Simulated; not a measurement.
# H2O2SSe: an energy map over bond length Se2–O3 and dihedral O1–Se2–O3–S4

Aim: map the energy of H2O2SSe, SMILES O[Se]OS over two coordinates, and find its wells, ridges and stiffness.

The runs use an electronic-structure code; RKS PBE-D4/def2-TZVP.

## (1) The system as given

SMILES `O[Se]OS`, 6 atoms, charge 0, spin multiplicity 1.

Atoms are counted from 1 here; the program's logs count them from 0.

Bond lengths: O1–Se2 1.813 Å, O1–H5 0.981 Å, Se2–O3 1.854 Å, O3–S4 1.714 Å, S4–H6 1.373 Å. Angles: Se2–O1–H5 105.5°, O1–Se2–O3 101.8°, Se2–O3–S4 118.0°, O3–S4–H6 98.2°.

Coordinates:

```xyz
6
H2O2SSe
O    -0.3083    1.9748   -0.2946
Se    0.9528    0.7481   -0.7333
O     0.8950   -0.3931    0.7264
S    -0.4376   -1.4634    0.8590
H    -1.1541    1.6155   -0.6374
H     0.0521   -2.4817    0.0798
```

This geometry comes from a loose relaxation at PBE in a small basis, which is not shown.

## (2) The minimum at this level

Contents of input.yaml:

```yaml
crystal:
  periodic: [false, false, false]
  atoms:
    - { symbol: O, position_ang: [-0.30827, 1.974785, -0.294558] }
    - { symbol: Se, position_ang: [0.952825, 0.748068, -0.733253] }
    - { symbol: O, position_ang: [0.895003, -0.393148, 0.726407] }
    - { symbol: S, position_ang: [-0.437569, -1.463421, 0.858994] }
    - { symbol: H, position_ang: [-1.154096, 1.615476, -0.637433] }
    - { symbol: H, position_ang: [0.052107, -2.481749, 0.079833] }
basis:
  gaussian: { orbitals: def2-TZVP }
hamiltonian:
  xc: pbe
  dispersion: d4
output:
  forces: true
relax:
  f_tol: 0.003
  max_steps: 120
```

Run with:

```
$ dft run input.yaml --threads 1 --pin off --max-ram 2560MiB --backend cpu --events-out ev --progress --plain --runs-dir out
```

Standard output, shortened:

```text
Warning: RAYON_NUM_THREADS=1 ignored (pool sized by the plan → 1); use --threads N
[...]
Functional definition: PBE
[...]
1038 factors; their error is unknown
[...]
mean field -80293.81128112 eV, -2950.7431394810 hartree, gradient 3.7e-5 eV, S^2 0.000000; 0 other end points of the search recorded, 0 dependent functions left out
[...]
reference -80293.81131418 eV, -2950.7431406961 hartree; 34, 34 occupied and 125, 125 virtual orbitals, 1038 factors
relax step   1: F+E_penalty+E_count = -80293.95339566 eV  Δ(F+E_penalty+E_count) = +0.000e0 eV  max|allowed force component| = 3.947e-1 eV/Å  Δτ_max = 0.0000 Å  (31 SCF iters, accepted)
[...]
relax step   7: F+E_penalty+E_count = -80293.96242170 eV  Δ(F+E_penalty+E_count) = -2.802e-5 eV  max|allowed force component| = 3.674e-3 eV/Å  Δτ_max = 0.0071 Å  (35 SCF iters, accepted)
[...]
relax step   8: F+E_penalty+E_count = -80293.96242865 eV  Δ(F+E_penalty+E_count) = -6.946e-6 eV  max|allowed force component| = 1.599e-3 eV/Å  Δτ_max = 0.0048 Å  (34 SCF iters, accepted)
1038 factors; their error is unknown
mean field -80293.81860013 eV, -2950.7434084497 hartree, gradient 1.5e-5 eV, S^2 0.000000; 1 other end points of the search recorded, 0 dependent functions left out
[...]
reference -80293.81863314 eV, -2950.7434096630 hartree; 34, 34 occupied and 125, 125 virtual orbitals, 1038 factors
Total energy: -80293.96246167 eV, -2950.7486952637 hartree
Atom 0 at    -0.318812     1.930992    -0.282884 Å, force     0.000345     0.001140     0.000748 eV/Å
Atom 1 at     0.970537     0.748155    -0.725200 Å, force    -0.000477     0.000167    -0.000687 eV/Å
Atom 2 at     0.907853    -0.393561     0.729709 Å, force     0.001338     0.000294     0.000316 eV/Å
Atom 3 at    -0.425230    -1.422534     0.860280 Å, force    -0.001599    -0.000572     0.000638 eV/Å
Atom 4 at    -1.152811     1.566762    -0.638255 Å, force     0.000071    -0.000941    -0.000623 eV/Å
Atom 5 at     0.018464    -2.429803     0.056340 Å, force     0.000321    -0.000087    -0.000392 eV/Å
Dipole moment:    -0.224171    -0.231782    -0.412678 e Å
```

Run time: 35 s. Hardware: 1 thread of Arm Neoverse V2, shared host; peak memory 0.29 GiB.

Along the way:

```
step  energy from step 1 (eV)  largest force component (eV/Å)
   1                   0.0000                          0.3947
   2                  -0.0053                          0.2431
   3                  -0.0079                          0.1032
   4                  -0.0078                          0.0989
   5                  -0.0089                          0.0313
   6                  -0.0090                          0.0074
   7                  -0.0090                          0.0037
   8                  -0.0090                          0.0016
```

Distances of close pairs at the start and the end, largest changes first:

```
  bond  before (Å)  after (Å)  change (Å)
 O3–S4       1.714      1.689      -0.025
 S4–H6       1.373      1.363      -0.010
O1–Se2       1.813      1.805      -0.008
 O1–H5       0.981      0.977      -0.004
Se2–O3       1.854      1.850      -0.003
```

## (3) Setting up the map

The axes are (1) bond length Se2–O3: 11 values from 1.554 to 2.406 Å; (2) dihedral O1–Se2–O3–S4: 12 values from −180 to 150 °, periodic.

Nothing else is relaxed (all other coordinates rigid). Energies count from the relaxed molecule at the same level. Points are written as (first, second).

Of the runs on the grid, 3 are shown in the steps below; the others differ only in the two coordinates.

## (4) Point (1.895 Å, −90°)

Contents of input.yaml:

```yaml
crystal:
  periodic: [false, false, false]
  atoms:
    - { symbol: O, position_ang: [-0.318812, 1.930992, -0.282884] }
    - { symbol: Se, position_ang: [0.970537, 0.748155, -0.7252] }
    - { symbol: O, position_ang: [0.906344, -0.421041, 0.764728] }
    - { symbol: S, position_ang: [1.895465, -0.060679, 2.085607] }
    - { symbol: H, position_ang: [-1.152811, 1.566762, -0.638255] }
    - { symbol: H, position_ang: [1.075311, 0.827711, 2.714802] }
basis:
  gaussian: { orbitals: def2-TZVP }
hamiltonian:
  xc: pbe
  dispersion: d4
output:
  forces: true
```

Run with:

```
$ dft run input.yaml --threads 1 --pin off --max-ram 2560MiB --backend cpu --events-out ev --progress --plain --runs-dir out
```

Standard output, shortened:

```text
Warning: RAYON_NUM_THREADS=1 ignored (pool sized by the plan → 1); use --threads N
[...]
[... 1 set-up line as earlier in the session ...]
[...]
1038 factors; their error is unknown
[...]
mean field -80293.81603441 eV, -2950.7433141614 hartree, gradient 2.5e-5 eV, S^2 0.000000; 0 other end points of the search recorded, 0 dependent functions left out
[...]
reference -80293.81606788 eV, -2950.7433153914 hartree; 34, 34 occupied and 125, 125 virtual orbitals, 1038 factors
Total energy: -80293.95571562 eV, -2950.7484473511 hartree
Atom 0 at    -0.318812     1.930992    -0.282884 Å, force    -0.040512     0.055867    -0.033647 eV/Å
Atom 1 at     0.970537     0.748155    -0.725200 Å, force     0.033924    -0.399955     0.390313 eV/Å
Atom 2 at     0.906344    -0.421041     0.764728 Å, force     0.099422     0.385430    -0.383693 eV/Å
Atom 3 at     1.895465    -0.060679     2.085607 Å, force    -0.095107    -0.014173    -0.043743 eV/Å
Atom 4 at    -1.152811     1.566762    -0.638255 Å, force     0.012390    -0.015632     0.092369 eV/Å
Atom 5 at     1.075311     0.827711     2.714802 Å, force    -0.010117    -0.011537    -0.021600 eV/Å
Dipole moment:    -0.222450     0.126033    -0.148142 e Å
```

It took 3.6 s on 1 thread of Arm Neoverse V2, shared host; peak memory 0.17 GiB.

Energy on the map's scale: 0.7 kJ/mol.

## (5) The run at (1.810 Å, −90°)

Contents of input.yaml:

```yaml
crystal:
  periodic: [false, false, false]
  atoms:
    - { symbol: O, position_ang: [-0.318812, 1.930992, -0.282884] }
    - { symbol: Se, position_ang: [0.970537, 0.748155, -0.7252] }
    - { symbol: O, position_ang: [0.909223, -0.368597, 0.697897] }
    - { symbol: S, position_ang: [1.898344, -0.008235, 2.018777] }
    - { symbol: H, position_ang: [-1.152811, 1.566762, -0.638255] }
    - { symbol: H, position_ang: [1.07819, 0.880155, 2.647971] }
basis:
  gaussian: { orbitals: def2-TZVP }
hamiltonian:
  xc: pbe
  dispersion: d4
output:
  forces: true
```

Run with:

```
$ dft run input.yaml --threads 1 --pin off --max-ram 2560MiB --backend cpu --events-out ev --progress --plain --runs-dir out
```

Standard output, shortened:

```text
Warning: RAYON_NUM_THREADS=1 ignored (pool sized by the plan → 1); use --threads N
[...]
[... 1 set-up line as earlier in the session ...]
[...]
1038 factors; their error is unknown
[...]
mean field -80293.81678686 eV, -2950.7433418134 hartree, gradient 6.2e-5 eV, S^2 0.000000; 0 other end points of the search recorded, 0 dependent functions left out
[...]
reference -80293.81682004 eV, -2950.7433430327 hartree; 34, 34 occupied and 125, 125 virtual orbitals, 1038 factors
Total energy: -80293.95876401 eV, -2950.7485593772 hartree
Atom 0 at    -0.318812     1.930992    -0.282884 Å, force    -0.124036     0.126712    -0.016524 eV/Å
Atom 1 at     0.970537     0.748155    -0.725200 Å, force     0.091652     0.223676    -0.591782 eV/Å
Atom 2 at     0.909223    -0.368597     0.697897 Å, force    -0.108391    -0.341187     0.221833 eV/Å
Atom 3 at     1.898344    -0.008235     2.018777 Å, force     0.135991     0.020143     0.342932 eV/Å
Atom 4 at    -1.152811     1.566762    -0.638255 Å, force     0.021110    -0.006061     0.098501 eV/Å
Atom 5 at     1.078190     0.880155     2.647971 Å, force    -0.016326    -0.023283    -0.054961 eV/Å
Dipole moment:    -0.215773     0.095574    -0.128247 e Å
```

Wall time 3.7 s (1 thread of Arm Neoverse V2, shared host); peak memory 0.17 GiB.

On the map this point reads 0.36 kJ/mol.

## (6) Point (2.406 Å, 120°)

Contents of input.yaml:

```yaml
crystal:
  periodic: [false, false, false]
  atoms:
    - { symbol: O, position_ang: [-0.318812, 1.930992, -0.282884] }
    - { symbol: Se, position_ang: [0.970537, 0.748155, -0.7252] }
    - { symbol: O, position_ang: [0.889034, -0.736323, 1.166497] }
    - { symbol: S, position_ang: [0.532106, -2.360741, 0.87186] }
    - { symbol: H, position_ang: [-1.152811, 1.566762, -0.638255] }
    - { symbol: H, position_ang: [1.787349, -2.78882, 0.557396] }
basis:
  gaussian: { orbitals: def2-TZVP }
hamiltonian:
  xc: pbe
  dispersion: d4
output:
  forces: true
```

Run with:

```
$ dft run input.yaml --threads 1 --pin off --max-ram 2560MiB --backend cpu --events-out ev --progress --plain --runs-dir out
```

Standard output, shortened:

```text
Warning: RAYON_NUM_THREADS=1 ignored (pool sized by the plan → 1); use --threads N
[...]
[... 1 set-up line as earlier in the session ...]
[...]
1038 factors; their error is unknown
[...]
mean field -80293.01826833 eV, -2950.7139967987 hartree, gradient 1.9e-5 eV, S^2 0.000000; 2 other end points of the search recorded, 0 dependent functions left out
[...]
reference -80293.01830315 eV, -2950.7139980782 hartree; 34, 34 occupied and 125, 125 virtual orbitals, 1038 factors
Total energy: -80293.14142733 eV, -2950.7185228085 hartree
Atom 0 at    -0.318812     1.930992    -0.282884 Å, force     0.159132    -0.143420    -0.113096 eV/Å
Atom 1 at     0.970537     0.748155    -0.725200 Å, force    -0.236410    -0.832405     1.309561 eV/Å
Atom 2 at     0.889034    -0.736323     1.166497 Å, force    -0.420670    -1.213361    -1.553700 eV/Å
Atom 3 at     0.532106    -2.360741     0.871860 Å, force     0.434971     2.349554     0.304695 eV/Å
Atom 4 at    -1.152811     1.566762    -0.638255 Å, force    -0.019923    -0.009591     0.036700 eV/Å
Atom 5 at     1.787349    -2.788820     0.557396 Å, force     0.082899    -0.150778     0.015840 eV/Å
Dipole moment:    -0.140224    -0.275802    -0.414824 e Å
```

Wall time 4.8 s (1 thread of Arm Neoverse V2, shared host); peak memory 0.17 GiB.

Energy on the map's scale: 79 kJ/mol.

## (7) The map

132 points were computed. Energies in kJ/mol, from the relaxed molecule at the same level:

```csv
"dihedral O1–Se2–O3–S4 (°) ↓, bond length Se2–O3 (Å) →",1.554,1.640,1.725,1.810,1.895,1.980,2.065,2.150,2.235,2.320,2.406
150,155,79,39,22,18,22,31,42,55,67,80
120,134,63,26,11,10,16,27,39,52,66,79
90,119,50,16,3,3,11,22,36,50,64,78
60,123,52,17,3,2,9,20,33,47,61,75
30,159,80,37,18,12,15,23,34,47,60,73
0,193,106,57,32,23,23,28,37,48,61,73
−30,163,83,41,21,15,17,25,36,48,60,73
−60,122,52,16,3,2,9,20,33,46,60,74
−90,116,47,13,0,1,8,20,33,47,61,75
−120,132,61,24,10,8,14,25,37,50,64,77
−150,156,79,39,21,17,21,30,41,54,66,79
−180,167,89,46,27,22,25,33,44,56,68,80
```

The dipole moment (D) at each point:

```csv
"dihedral O1–Se2–O3–S4 (°) ↓, bond length Se2–O3 (Å) →",1.554,1.640,1.725,1.810,1.895,1.980,2.065,2.150,2.235,2.320,2.406
150,1.78,1.64,1.57,1.58,1.63,1.71,1.77,1.81,1.85,1.89,1.94
120,2.11,2.06,2.04,2.07,2.12,2.19,2.25,2.31,2.37,2.43,2.49
90,2.36,2.35,2.35,2.39,2.45,2.52,2.59,2.65,2.72,2.79,2.86
60,2.42,2.42,2.45,2.50,2.58,2.65,2.73,2.80,2.87,2.94,3.01
30,2.29,2.31,2.37,2.44,2.53,2.61,2.69,2.76,2.83,2.90,2.97
0,2.22,2.22,2.26,2.34,2.42,2.49,2.54,2.60,2.65,2.70,2.75
−30,2.00,2.00,2.05,2.12,2.19,2.24,2.27,2.29,2.31,2.33,2.36
−60,1.50,1.54,1.63,1.74,1.83,1.88,1.89,1.88,1.86,1.85,1.84
−90,0.88,0.96,1.12,1.29,1.42,1.48,1.48,1.44,1.37,1.31,1.26
−120,0.37,0.40,0.63,0.86,1.04,1.12,1.12,1.06,0.96,0.85,0.75
−150,0.78,0.49,0.47,0.66,0.84,0.96,0.99,0.97,0.90,0.83,0.76
−180,1.43,1.13,0.99,1.01,1.11,1.21,1.26,1.29,1.29,1.30,1.30
```


## (8) Summary of results

| quantity | value |
| --- | --- |
| lowest point | (1.810 Å, −90°), 0.36 kJ/mol |
| highest computed point | (1.554 Å, 0°), 192 kJ/mol above the lowest |
| dipole moment (D) | 0.37 at (1.554 Å, −120°) to 3.01 at (2.406 Å, 60°); 1.29 at the lowest point |
| time for the whole task | 9.3 min on 1 thread, shared host |

The lowest computed point is at (1.810 Å, −90°), 0.36 kJ/mol from the relaxed molecule at the same level. The grid is coarse, so the lowest point of the scanned range may lie between grid points; coordinates that were held can hide deeper minima. There is a further well near (1.895 Å, 60°) (1.5 kJ/mol above the lowest at that grid point). The highest computed point, (1.554 Å, 0°), lies 192 kJ/mol above the lowest. On the interpolated surface the easiest way out of the lowest well to the well at (1.895 Å, 60°) passes a barrier of about 23 kJ/mol. Round the minimum the two coordinates are nearly uncoupled.
